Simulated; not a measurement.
Debugging a short molecular-dynamics run of CH5BO2, SMILES CB(O)O (Python API).

The script, `ch5bo2.py`:
```python
import dft
import numpy as np

BASIS_SET = "def2-SVP"
FUNCTIONAL = "PBE0"
DISPERSION = "d4"
N_STEPS = 40
TEMPERATURE_K = 500

GEOMETRY = """
C     0.59220    0.47350   -0.82990
B    -0.09650   -0.46110    0.23570
O    -1.38370   -1.14040   -0.06550
O     0.66060   -0.67830    1.50550
H     0.74580   -0.05080   -1.79480
H    -0.16400    1.36220   -1.05470
H     1.52210    0.94110   -0.45160
H    -2.01380   -0.51210    0.27890
H     0.22570    0.01970    2.15920
"""

mol = dft.Crystal.molecule()
for line in GEOMETRY.strip().splitlines():
    symbol, *xyz = line.split()
    mol = mol.atom(symbol, [float(v) for v in xyz])

model = (
    mol.calculation()
    .basis(gaussian=BASIS_SET)
    .functional(FUNCTIONAL, dispersion=DISPERSION)
)
symbols = [site.symbol for site in mol.cartesian_sites]
start = np.array([site.position_ang for site in mol.cartesian_sites], dtype=float)
report = model.relax(force_tolerance=0.02, max_steps=30).run(threads=1).report()
end = np.array(report["positions_ang"])
minimum = dft.Crystal.molecule()
for symbol, place in zip(symbols, end):
    minimum = minimum.atom(symbol, place.tolist())

model = (
    minimum.calculation()
    .basis(gaussian=BASIS_SET)
    .functional(FUNCTIONAL, dispersion=DISPERSION)
    .md("nve", timestep=0.25, steps=N_STEPS, temperature=TEMPERATURE_K, initial_velocities="maxwell_boltzmann", seed=92)
)
frames = []
out = model.session().plan().execute(on_event=lambda e: frames.append(e["data"]) if e["event"] == "md_step" else None)
print("t (fs)   E_pot (eV)      E_kin (eV)   T (K)   d(0-1) (A)")
for f in frames[::3]:
    xyz = np.array(f["positions_ang"])
    print(f"{f['time_fs']:6.2f} {f['lagrangian_ev']:14.5f} {f['e_kin_ev']:10.5f} {f['temperature_k']:8.1f} {np.linalg.norm(xyz[0] - xyz[1]):9.4f}")
kept = np.array([f["conserved_ev"] for f in frames])
print(f"conserved energy moves by at most {1000 * np.ptp(kept):.3f} meV")
```

Output of `python ch5bo2.py`:
```text
Traceback (most recent call last):
  File "ch5bo2.py", line 34, in <module>
    report = model.relax(force_tolerance=0.02, max_steps=30).run(threads=1).report()
TypeError: 'dict' object is not callable
```

What is wrong, and how is it mended?

The fault: report is a dict, not a method. The cap on steps that the faulty run carried goes too. The change:

`ch5bo2.py`
```python
import dft
import numpy as np

BASIS_SET = "def2-SVP"
FUNCTIONAL = "PBE0"
DISPERSION = "d4"
N_STEPS = 40
TEMPERATURE_K = 500

GEOMETRY = """
C     0.59220    0.47350   -0.82990
B    -0.09650   -0.46110    0.23570
O    -1.38370   -1.14040   -0.06550
O     0.66060   -0.67830    1.50550
H     0.74580   -0.05080   -1.79480
H    -0.16400    1.36220   -1.05470
H     1.52210    0.94110   -0.45160
H    -2.01380   -0.51210    0.27890
H     0.22570    0.01970    2.15920
"""

mol = dft.Crystal.molecule()
for line in GEOMETRY.strip().splitlines():
    symbol, *xyz = line.split()
    mol = mol.atom(symbol, [float(v) for v in xyz])

model = (
    mol.calculation()
    .basis(gaussian=BASIS_SET)
    .functional(FUNCTIONAL, dispersion=DISPERSION)
)
symbols = [site.symbol for site in mol.cartesian_sites]
start = np.array([site.position_ang for site in mol.cartesian_sites], dtype=float)
report = model.relax(force_tolerance=0.02).run(threads=1).report
end = np.array(report["positions_ang"])
minimum = dft.Crystal.molecule()
for symbol, place in zip(symbols, end):
    minimum = minimum.atom(symbol, place.tolist())

model = (
    minimum.calculation()
    .basis(gaussian=BASIS_SET)
    .functional(FUNCTIONAL, dispersion=DISPERSION)
    .md("nve", timestep=0.25, steps=N_STEPS, temperature=TEMPERATURE_K, initial_velocities="maxwell_boltzmann", seed=92)
)
frames = []
out = model.session().plan().execute(on_event=lambda e: frames.append(e["data"]) if e["event"] == "md_step" else None)
print("t (fs)   E_pot (eV)      E_kin (eV)   T (K)   d(0-1) (A)")
for f in frames[::3]:
    xyz = np.array(f["positions_ang"])
    print(f"{f['time_fs']:6.2f} {f['lagrangian_ev']:14.5f} {f['e_kin_ev']:10.5f} {f['temperature_k']:8.1f} {np.linalg.norm(xyz[0] - xyz[1]):9.4f}")
kept = np.array([f["conserved_ev"] for f in frames])
print(f"conserved energy moves by at most {1000 * np.ptp(kept):.3f} meV")
```

With that change:

```console
$ python ch5bo2.py
t (fs)   E_pot (eV)      E_kin (eV)   T (K)   d(0-1) (A)
  0.00    -5881.11889    0.45241    500.0    1.5702
  0.75    -5881.08438    0.41812    462.1    1.5605
  1.50    -5881.00573    0.33982    375.6    1.5513
  2.25    -5880.92953    0.26386    291.6    1.5431
  3.00    -5880.88994    0.22431    247.9    1.5361
  3.75    -5880.89237    0.22657    250.4    1.5305
  4.50    -5880.91494    0.24891    275.1    1.5264
  5.25    -5880.92498    0.25878    286.0    1.5236
  6.00    -5880.90161    0.23542    260.2    1.5221
  6.75    -5880.84847    0.18244    201.6    1.5213
  7.50    -5880.79035    0.12456    137.7    1.5211
  8.25    -5880.76141    0.09579    105.9    1.5211
  9.00    -5880.78226    0.11652    128.8    1.5211
  9.75    -5880.83700    0.17097    189.0    1.5213
conserved energy moves by at most 0.865 meV
```

Total energies depend on the basis set; only differences at equal settings carry meaning. The trajectory is only some femtoseconds long, so its temperature is not equilibrated; where the script doesn't relax first, it starts from a rough generated geometry. The temperature counts the internal degrees of freedom alone. Wall time of the script: 2.2 min on 1 thread of Arm Neoverse V1 (shared host), peak memory 0.22 GiB.
